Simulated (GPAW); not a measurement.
Runs of GPAW 26.7.0 on ZnGaP. The structure is hexagonal, space group P-6m2 (No. 187). The conventional cell has a = 4.016 Å, b = 4.016 Å, c = 4.404 Å, α = 90.00°, β = 90.00°, γ = 120.00°. Zn (site symmetry -6m2) is surrounded by 3 P at 2.32 Å. Ga (site symmetry -6m2) is surrounded by 6 P at 3.20 Å and 6 Zn at 3.20 Å. P (site symmetry -6m2) has 3 Zn at 2.32 Å as nearest neighbours. The cell was built by a generator and needn't be a form met in nature.

```tsv
level	potentials or basis	cell	target pressure	gap on the mesh (eV)	pressure (GPa)	relaxed volume (Å³/atom)
PBEsol+D3(BJ)	PAW data sets generated in the run's folder for this functional, pw	relaxed	-	none	0.0	(a)
PBE	GPAW PAW data sets (gpaw-data 1.2.1), pw	relaxed	-	none	0.1	20.36
PBEsol	PAW data sets generated in the run's folder for this functional, pw	relaxed	-	none	0.0	18.96
PBE	GPAW PAW data sets (gpaw-data 1.2.1), pw	relaxed to 2 GPa	2 GPa	none	2.0	-
```

Alike in all rows: task relaxation of cell and atoms; no spin polarisation; k mesh 8 × 8 × 6; cutoff (eV) 600; smearing fermi-dirac 0.05 eV.

Problem. Estimate the missing entries.

Solution. (a) 17.90.

Caveats: the data sets keep Ga 3d, Li 1s and Be 1s frozen, and some such compounds lay over 1.5 % in volume off other programs; the real-space grid changes only in steps as the cell moves; pairwise dispersion overbinds metals, which lowers pressure and volume (some runs).

A k mesh can miss the band edges, and the runs leave out spin-orbit coupling on Ga.

A gap of «none» marks a metal or a gap under the smearing width.

Wall times with 3 atoms in the input: PBE cell relaxation (2 runs), 88 s to 2.5 min each; PBEsol cell relaxation, 3.9 min; PBEsol+D3(BJ) cell relaxation, 5.4 min. They ran on one thread of Arm Neoverse V1. Each time covers all that its run computed. The hosts were shared with other jobs, which can slow a run.
